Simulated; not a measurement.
# AgCl: structure types compared, part 2 of 4

Aim: relax 2 candidate structures of AgCl by the same steps and rank them by energy.

DFT PBE, scalar-relativistic, plane waves, PAW. The steps go on from the part before.

### 5 Reading the log

The program refused the input before any cycle. It says: «line 16 column 3: unknown field `Occupations`, expected one of max_iter, algorithm, n_extra_bands, self_checks, convergence, ...»

In the input, scf.max_iter is 100. The parser met a name that isn't among its keywords: a slip in spelling.

Remedy: correct the name of the key.

### 6 Second relaxation, mesh chosen anew (candidate A)

The input, input.yaml:

```yaml
crystal:
  lattice:
    - [3.4315845689, 0.0, 0.0]
    - [0.0, 3.4315845689, 0.0]
    - [0.0, 0.0, 3.4305056655]
  atoms:
    - { symbol: Ag, position: [0.5, 0.5, 0.5] }
    - { symbol: Cl, position: [0.0, 0.0, 0.0] }
basis:
  ecutwfc: 420
kpoints:
  mp_grid: { grid: [10, 10, 10] }
hamiltonian:
  xc: pbe
scf:
  occupations: { method: gaussian, width: 0.02 }
output:
  forces: true
  stress: true
  eigenvalues: true
  write_density: true
  write_potential: true
  elf: true
  volumetric_format: npy
relax:
  adjacent_minimum: "off"
  f_tol: 0.01
  max_steps: 80
  cell: { stress_tol: 0.05 }
```

Command:

```
dft run input.yaml --threads 1 --pin off --max-ram 2560MiB --backend cpu --events-out ev --progress --plain --runs-dir out
```

Standard output, shortened:

```text
Warning: RAYON_NUM_THREADS=1 ignored (pool sized by the plan → 1); use --threads N
[...]
Pseudopotentials: kind: paw
Pseudopotential: Ag, paw, valence charge 19, recommended cutoff 420 eV (normal), Ag.paw
Pseudopotential: Cl, paw, valence charge 7, recommended cutoff 420 eV (normal), Cl.paw
Functional definition: PBE
[...]
Crystal: 2 atoms, lattice volume = 40.397 Å³
[...]
--- Relaxed structure (1 steps of the walk, 1 accepted, 1 SCFs on fresh bases) ---
  F+E_penalty+E_count = -8670.62029582 eV   max|allowed force component| = 7.810e-29 eV/Å   (the final SCF, on the basis selected at the relaxed cell)
  cell:  # Å, volume = 40.3969 Å³
    - [3.4315845689, 0.0, 0.0]
    - [0.0, 3.4315845689, 0.0]
    - [0.0, 0.0, 3.4305056655]
  atoms:
    - { symbol: Ag, position: [0.49999999999999994, 0.49999999999999994, 0.5] }
    - { symbol: Cl, position: [0.0, 0.0, 0.0] }
```

Wall time 10 s (1 thread of Arm Neoverse V2, shared host); peak memory 0.36 GiB.

The steps of the relaxation:

| step | energy from step 1 (eV/cell) | largest force component (eV/Å) | pressure (GPa) | volume (Å³) |
| --- | --- | --- | --- | --- |
| 1 | 0.0000 | 0.0000 | -0.01 | 40.40 |
| 2 | 0.0000 | 0.0000 | -0.01 | 40.40 |

Step 1 is the start. Step 2 repeats the geometry before it on a plane-wave basis chosen anew for that cell, so its energy need not be comparable with the rows above.

|  | before | after | change |
| --- | --- | --- | --- |
| a (Å) | 3.432 | 3.432 | 0.0 % |
| b (Å) | 3.432 | 3.432 | 0.0 % |
| c (Å) | 3.431 | 3.431 | 0.0 % |
| volume (Å³/atom) | 20.20 | 20.20 | 0.0 % |
| shortest distance (Å) | 2.972 | 2.972 | 0.0 % |
| space group (0.01 Å) | Pm-3m | Pm-3m | same |

Density in a lattice plane of the grid's cell (edges 3.43 and 3.43 Å, at 0.000 of the third edge), which holds Cl.

Values in e/Å³, 12 rows by 12 columns:
```
 0.94  1.49  1.58  0.77  0.27  0.11  0.07  0.11  0.27  0.77  1.58  1.49
 1.75  1.58  1.04  0.50  0.20  0.09  0.06  0.09  0.20  0.50  1.04  1.58
 0.91  0.77  0.50  0.27  0.13  0.08  0.06  0.08  0.13  0.27  0.50  0.77
 0.31  0.27  0.20  0.13  0.09  0.07  0.06  0.07  0.09  0.13  0.20  0.27
 0.12  0.11  0.09  0.08  0.07  0.06  0.06  0.06  0.07  0.08  0.09  0.11
 0.07  0.07  0.06  0.06  0.06  0.06  0.07  0.06  0.06  0.06  0.06  0.07
 0.12  0.11  0.09  0.08  0.07  0.06  0.06  0.06  0.07  0.08  0.09  0.11
 0.31  0.27  0.20  0.13  0.09  0.07  0.06  0.07  0.09  0.13  0.20  0.27
 0.91  0.77  0.50  0.27  0.13  0.08  0.06  0.08  0.13  0.27  0.50  0.77
 1.75  1.58  1.04  0.50  0.20  0.09  0.06  0.09  0.20  0.50  1.04  1.58
 0.94  1.49  1.58  0.77  0.27  0.11  0.07  0.11  0.27  0.77  1.58  1.49
-0.26  0.94  1.75  0.91  0.31  0.12  0.07  0.12  0.31  0.91  1.75  0.94
```
Columns run along the first of these edges and rows up along the second, over one cell in 12 and 12 even steps from the bottom left corner. Atoms in the plane (fractional): Cl at (0.00, 0.00).

ELF in the same plane.

Values, 12 rows by 12 columns:
```
0.52 0.69 0.85 0.84 0.64 0.20 0.04 0.20 0.64 0.84 0.85 0.69
0.83 0.85 0.87 0.79 0.51 0.14 0.05 0.14 0.51 0.79 0.87 0.85
0.85 0.84 0.79 0.60 0.27 0.09 0.05 0.09 0.27 0.60 0.79 0.84
0.69 0.64 0.51 0.27 0.11 0.06 0.05 0.06 0.11 0.27 0.51 0.64
0.22 0.20 0.14 0.09 0.06 0.05 0.05 0.05 0.06 0.09 0.14 0.20
0.04 0.04 0.05 0.05 0.05 0.05 0.05 0.05 0.05 0.05 0.05 0.04
0.22 0.20 0.14 0.09 0.06 0.05 0.05 0.05 0.06 0.09 0.14 0.20
0.69 0.64 0.51 0.27 0.11 0.06 0.05 0.06 0.11 0.27 0.51 0.64
0.85 0.84 0.79 0.60 0.27 0.09 0.05 0.09 0.27 0.60 0.79 0.84
0.83 0.85 0.87 0.79 0.51 0.14 0.05 0.14 0.51 0.79 0.87 0.85
0.52 0.69 0.85 0.84 0.64 0.20 0.04 0.20 0.64 0.84 0.85 0.69
0.20 0.52 0.83 0.85 0.69 0.22 0.04 0.22 0.69 0.85 0.83 0.52
```
Columns run along the first of these edges and rows up along the second, over one cell in 12 and 12 even steps from the bottom left corner. Atoms in the plane (fractional): Cl at (0.00, 0.00).

Both are smooth fields of the valence electrons: close to the nuclei they are not physical.

Outside the cores ELF peaks at 0.87 in the shell around Cl, 0.8 Å from Cl.

### 7 Candidate B: CoSn type (P6/mmm, No. 191)

Symmetry: P6/mmm, No. 191, hexagonal system. The conventional cell has a = 5.636 Å, b = 5.636 Å, c = 4.547 Å, α = 90.00°, β = 90.00°, γ = 120.00°. Ag (site symmetry mmm) has 6 Cl at 2.80 to 2.82 Å and 4 Ag at 2.82 Å as nearest neighbours. Around Cl (site symmetry 6/mmm) lie 6 Ag at 2.82 Å. Around Cl (site symmetry -6m2) lie 6 Ag at 2.80 Å.

```
Ag Cl
1.0
     5.63563    0.00000    0.00000
    -2.81782    4.88060    0.00000
     0.00000    0.00000    4.54693
Ag Cl
3 3
Direct
  0.50000 0.00000 0.00000
  0.50000 0.50000 0.00000
  0.00000 0.50000 0.00000
  0.00000 0.00000 0.00000
  0.33333 0.66667 0.50000
  0.66667 0.33333 0.50000
```

### 8 Probe: one point at the start (candidate B)

The input, input.yaml:

```yaml
crystal:
  lattice:
    - [5.63563256, 0.0, 0.0]
    - [-2.81781628, 4.8806009633, 0.0]
    - [0.0, 0.0, 4.5469308154]
  atoms:
    - { symbol: Ag, position: [0.5, 0.0, 0.0] }
    - { symbol: Ag, position: [0.5, 0.5, 0.0] }
    - { symbol: Ag, position: [0.0, 0.5, 0.0] }
    - { symbol: Cl, position: [0.0, 0.0, 0.0] }
    - { symbol: Cl, position: [0.3333333333, 0.6666666667, 0.5] }
    - { symbol: Cl, position: [0.6666666667, 0.3333333333, 0.5] }
basis:
  ecutwfc: 420
kpoints:
  mp_grid: { grid: [6, 6, 4] }
hamiltonian:
  xc: pbe
scf:
  occupations: { method: gaussian, width: 0.1 }
  lower_state_search: "off"
output:
  forces: true
  stress: true
  eigenvalues: true
```

Command:

```
dft run input.yaml --threads 1 --pin off --max-ram 2560MiB --backend cpu --events-out ev --progress --plain --runs-dir out
```

Standard output, shortened:

```text
Warning: RAYON_NUM_THREADS=1 ignored (pool sized by the plan → 1); use --threads N
[...]
[... 4 set-up lines as earlier in the session ...]
[...]
Crystal: 6 atoms, lattice volume = 125.065 Å³
[...]
  atom   3  Ag     0.00000000     0.00000000     0.00000000
  atom   4  Cl     0.00000000     0.00000000     0.00000000
  atom   5  Cl     0.00000000     0.00000000     0.00000000
  atom   6  Cl     0.00000000     0.00000000     0.00000000
[...]
--- Stress (GPa, compression-positive) ---
        7.185231       0.000000       0.000000
        0.000000       7.185231       0.000000
        0.000000       0.000000      -0.934091
  P = ⅓ Tr σ = 4.4788 GPa (44.788 kbar)
--- Band table (eV; the first three rows and the last of 21) ---
[...]
```

Wall time 6.5 s (1 thread of Arm Neoverse V2, shared host); peak memory 0.39 GiB.

Read-out: pressure 4.5 GPa, largest force 0.00 eV/Å, gap on this mesh 0.12 eV. With stress or forces this large, a rough relaxation on a coarse mesh goes ahead of the careful one.

(Part 2 of 4 ends here.)
